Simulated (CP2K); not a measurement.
# CH5FOSn (SMILES C[O][SnH2][F]): PBE/DZVP-MOLOPT-SR-GTH (core potential)

What is the vertical singlet–triplet gap of CH5FOSn at PBE/DZVP-MOLOPT-SR-GTH (core potential)? 

The results are computed with CP2K 2026.2.

2 further runs of the same task are left out: 2 set aside as unsound or not needed.

### 1 The structure to begin with

The species is CH5FOSn (9 atoms), meant as a singlet with charge 0. SMILES: `C[O][SnH2][F]`. The shape is that of a PBE0-D4/def2-TZVP optimisation. This is one conformer, not always the lowest.

Bond lengths: C1–O2 1.409 Å, O2–Sn3 1.945 Å, Sn3–F4 1.923 Å, C1–H5 1.093 Å, C1–H6 1.099 Å, C1–H7 1.096 Å, Sn3–H8 1.701 Å, Sn3–H9 1.692 Å. Some angles: C1–O2–Sn3 120.6°, O2–Sn3–F4 105.1°, O2–C1–H5 108.0°, O2–C1–H6 112.6°, O2–C1–H7 111.9°, O2–Sn3–H8 110.5°, O2–Sn3–H9 106.7°, F4–Sn3–H8 104.5°, F4–Sn3–H9 107.3°, H5–C1–H6 107.7°.

### 2 The energy at PBE/DZVP-MOLOPT-SR-GTH (core potential)

calc.inp reads:

```
&GLOBAL
   PROJECT_NAME calc
   RUN_TYPE ENERGY
   PRINT_LEVEL MEDIUM
&END GLOBAL

&FORCE_EVAL
   METHOD QUICKSTEP
   &DFT
      BASIS_SET_FILE_NAME BASIS_MOLOPT
      POTENTIAL_FILE_NAME GTH_POTENTIALS
      CHARGE 0
      MULTIPLICITY 1
      &QS
         METHOD GPW
         EPS_DEFAULT 1.0E-10
      &END QS
      &MGRID
         CUTOFF 400
         REL_CUTOFF 50
         NGRIDS 4
      &END MGRID
      &POISSON
         PERIODIC NONE
         POISSON_SOLVER MULTIPOLE
      &END POISSON
      &SCF
         SCF_GUESS ATOMIC
         EPS_SCF 1.0E-06
         MAX_SCF 100
         ADDED_MOS 10
         &DIAGONALIZATION
            ALGORITHM STANDARD
         &END DIAGONALIZATION
         &MIXING
            METHOD BROYDEN_MIXING
            ALPHA 0.3
            NBUFFER 8
         &END MIXING
      &END SCF
      &XC
         &XC_FUNCTIONAL PBE
         &END XC_FUNCTIONAL
      &END XC
      &PRINT
         &MOMENTS
            PERIODIC F
            REFERENCE COM
            MAX_MOMENT 1
         &END MOMENTS
         &MO ON
            ENERGIES T
            OCCUPATION_NUMBERS T
            NDIGITS 6
            &EACH
               QS_SCF 0
            &END EACH
            ADD_LAST NUMERIC
         &END MO
         &HIRSHFELD OFF
         &END HIRSHFELD
      &END PRINT
   &END DFT
   &SUBSYS
      &CELL
         ABC [angstrom] 10.2 11.8 9.5
         PERIODIC NONE
      &END CELL
      &COORD
         C      5.919850     7.627200     4.429800
         O      6.269350     6.336100     3.985900
         Sn     5.001850     4.865900     4.115900
         F      4.703950     4.624900     6.000200
         H      6.714650     8.314800     4.128600
         H      4.980750     7.986000     3.986300
         H      5.823450     7.672500     5.520600
         H      3.485350     5.330000     3.499800
         H      5.801250     3.485200     3.553300
      &END COORD
      &KIND C
         BASIS_SET DZVP-MOLOPT-SR-GTH-q4
         POTENTIAL GTH-PBE-q4
      &END KIND
      &KIND O
         BASIS_SET DZVP-MOLOPT-SR-GTH-q6
         POTENTIAL GTH-PBE-q6
      &END KIND
      &KIND Sn
         BASIS_SET DZVP-MOLOPT-SR-GTH-q4
         POTENTIAL GTH-PBE-q4
      &END KIND
      &KIND F
         BASIS_SET DZVP-MOLOPT-SR-GTH-q7
         POTENTIAL GTH-PBE-q7
      &END KIND
      &KIND H
         BASIS_SET DZVP-MOLOPT-SR-GTH-q1
         POTENTIAL GTH-PBE-q1
      &END KIND
   &END SUBSYS
&END FORCE_EVAL
```

Started as:

```
$ OMP_NUM_THREADS=1 cp2k.psmp -i calc.inp > calc.out 2>&1
```

The log of the run:

```text
CP2K| version string:                                       CP2K version 2026.2
[...]
 GLOBAL| Method name                                                        CP2K
[...]
 GLOBAL| Run type                                                         ENERGY
[...]
 DFT| Spin restricted Kohn-Sham (RKS) calculation                            RKS
 DFT| Multiplicity                                                             1
[...]
 DFT| Charge                                                                   0
[...]
 FUNCTIONAL| PBE:
 QS| Method:                                                                 GPW
[...]
 QS| Density cutoff [a.u.]:                                                200.0
[...]
 QS| Relative density cutoff [a.u.]:                                        25.0
[...]
                             - Atoms:                                          9
[...]
                             - Spherical basis functions:                     77
[...]
 Number of electrons:                                                         26
[...]
     1 NoMix/Diag. 0.30E+00    1.1     0.92739403       -51.5738095069 -5.16E+01
[...]
    20 Broy./Diag. 0.30E+00    1.5     0.00000055       -52.3677788812 -9.29E-06
  *** SCF run converged in    20 steps ***
[...]
  Overlap energy of the core charge distribution:               0.00000225168535
  Self energy of the core charge distribution:               -133.68637565203099
  Core Hamiltonian energy:                                     38.32135266425708
  Hartree energy:                                              55.74154451289904
  Exchange-correlation energy:                                -12.74430265804824
  Total energy:                                               -52.36777888123776
[...]
                     Mulliken Population Analysis
 #  Atom  Element  Kind  Atomic population                           Net charge
       1     C        1          4.165245                             -0.165245
       2     O        2          6.492075                             -0.492075
       3     Sn       3          3.212851                              0.787149
       4     F        4          7.537598                             -0.537598
       5     H        5          0.913907                              0.086093
       6     H        5          0.922749                              0.077251
       7     H        5          0.915529                              0.084471
       8     H        5          0.920711                              0.079289
       9     H        5          0.919335                              0.080665
 # Total charge                             26.000000                  0.000000
[...]
  Dipole moment [Debye]
    X= -0.9766082E+00 Y=  0.4603476E-01 Z= -0.2334912E+01  Total=      2.5313427
 ENERGY| Total FORCE_EVAL ( QS ) energy [hartree]            -52.367778881237761
[...]
```

Run time: 29 s. Hardware: 1 thread of Arm Neoverse V2, shared host; peak memory 1.5 GiB.

### 3 The triplet, same level

job.inp reads:

```
&GLOBAL
   PROJECT job
   RUN_TYPE ENERGY
   PRINT_LEVEL MEDIUM
&END

&FORCE_EVAL
   METHOD QS
   &DFT
      BASIS_SET_FILE_NAME BASIS_MOLOPT
      POTENTIAL_FILE_NAME GTH_POTENTIALS
      CHARGE 0
      MULTIPLICITY 3
      LSD T
      &QS
         METHOD GPW
         EPS_DEFAULT 1.0E-10
      &END
      &MGRID
         CUTOFF 400
         REL_CUTOFF 50
         NGRIDS 4
      &END
      &POISSON
         PERIODIC NONE
         POISSON_SOLVER MULTIPOLE
      &END
      &SCF
         SCF_GUESS ATOMIC
         EPS_SCF 1.0E-05
         MAX_SCF 40
         &OT ON
            MINIMIZER DIIS
            PRECONDITIONER FULL_ALL
         &END
         &OUTER_SCF
            EPS_SCF 1.0E-05
            MAX_SCF 2
         &END
      &END
      &XC
         &XC_FUNCTIONAL PBE
         &END
      &END
      &PRINT
         &MOMENTS
            PERIODIC F
            REFERENCE COM
            MAX_MOMENT 1
         &END
         &MO_CUBES
            NLUMO 2
            NHOMO -1
            WRITE_CUBE F
         &END
         &HIRSHFELD OFF
         &END
      &END
   &END
   &SUBSYS
      &CELL
         ABC [angstrom] 10.2 11.8 9.5
         PERIODIC NONE
      &END
      &COORD
         C      5.919850     7.627200     4.429800
         O      6.269350     6.336100     3.985900
         Sn     5.001850     4.865900     4.115900
         F      4.703950     4.624900     6.000200
         H      6.714650     8.314800     4.128600
         H      4.980750     7.986000     3.986300
         H      5.823450     7.672500     5.520600
         H      3.485350     5.330000     3.499800
         H      5.801250     3.485200     3.553300
      &END
      &KIND C
         BASIS_SET DZVP-MOLOPT-SR-GTH-q4
         POTENTIAL GTH-PBE-q4
      &END
      &KIND O
         BASIS_SET DZVP-MOLOPT-SR-GTH-q6
         POTENTIAL GTH-PBE-q6
      &END
      &KIND Sn
         BASIS_SET DZVP-MOLOPT-SR-GTH-q4
         POTENTIAL GTH-PBE-q4
      &END
      &KIND F
         BASIS_SET DZVP-MOLOPT-SR-GTH-q7
         POTENTIAL GTH-PBE-q7
      &END
      &KIND H
         BASIS_SET DZVP-MOLOPT-SR-GTH-q1
         POTENTIAL GTH-PBE-q1
      &END
   &END
&END
```

Started as:

```
$ OMP_NUM_THREADS=1 cp2k.psmp job.inp > job.out
```

The log of the run, cut to the lines that bear on the results:

```text
CP2K| version string:                                       CP2K version 2026.2
[...]
 GLOBAL| Method name                                                        CP2K
[...]
 GLOBAL| Run type                                                         ENERGY
[...]
 DFT| Spin unrestricted (spin-polarized) Kohn-Sham calculation               UKS
 DFT| Multiplicity                                                             3
[...]
 DFT| Charge                                                                   0
[...]
 FUNCTIONAL| PBE:
 QS| Method:                                                                 GPW
[...]
 QS| Density cutoff [a.u.]:                                                200.0
[...]
 QS| Relative density cutoff [a.u.]:                                        25.0
[...]
                             - Atoms:                                          9
[...]
                             - Spherical basis functions:                     77
[...]
 Number of electrons:                                                         14
[...]
     1 OT DIIS     0.15E+00    1.9     0.13404577       -49.3925862410 -4.94E+01
[...]
     6 OT DIIS     0.15E+00    2.2     0.00000906       -52.1642007923 -2.25E-07
  *** SCF run converged in     6 steps ***
[...]
  Overlap energy of the core charge distribution:               0.00000225168535
  Self energy of the core charge distribution:               -133.68637565203099
  Core Hamiltonian energy:                                     38.42047687841847
  Hartree energy:                                              55.77831171986573
  Exchange-correlation energy:                                -12.67661599027557
  Total energy:                                               -52.16420079233701
[...]
                     Mulliken Population Analysis
 #  Atom  Element  Kind  Atomic population (alpha,beta) Net charge  Spin moment
       1     C        1         2.122306     2.007728    -0.130034     0.114578
       2     O        2         3.335969     2.705762    -0.041731     0.630208
       3     Sn       3         2.299221     1.464020     0.236760     0.835201
       4     F        4         3.771016     3.732438    -0.503454     0.038578
[...]
  Dipole moment [Debye]
    X=  0.5022788E+00 Y=  0.3206928E+01 Z= -0.1660263E+01  Total=      3.6459769
[...]
 HOMO - LUMO gap [eV] :    0.401985
 ENERGY| Total FORCE_EVAL ( QS ) energy [hartree]            -52.164200792337013
[...]
```

It took 1.7 min on 1 thread of Arm Neoverse V2, shared host; peak memory 1.1 GiB.

### 4 Results

At PBE/DZVP-MOLOPT-SR-GTH (core potential):

| quantity | value |
| --- | --- |
| singlet: total energy | -52.36778 Eh |
| singlet: dipole moment | 2.53 D |
| singlet: HOMO energy | -6.34 eV |
| singlet: LUMO energy | -1.11 eV |
| singlet: HOMO–LUMO gap | 5.23 eV |
| triplet: total energy | -52.16420 Eh |
| triplet: dipole moment | 3.65 D |
| triplet: HOMO energy (highest over α and β) | -1.64 eV |
| triplet: ⟨S²⟩ | 2.004 |
| vertical energy of the triplet above the singlet | 5.540 eV |

**Reading.** At this shape the triplet lies 5.54 eV (128 kcal/mol) above the singlet.
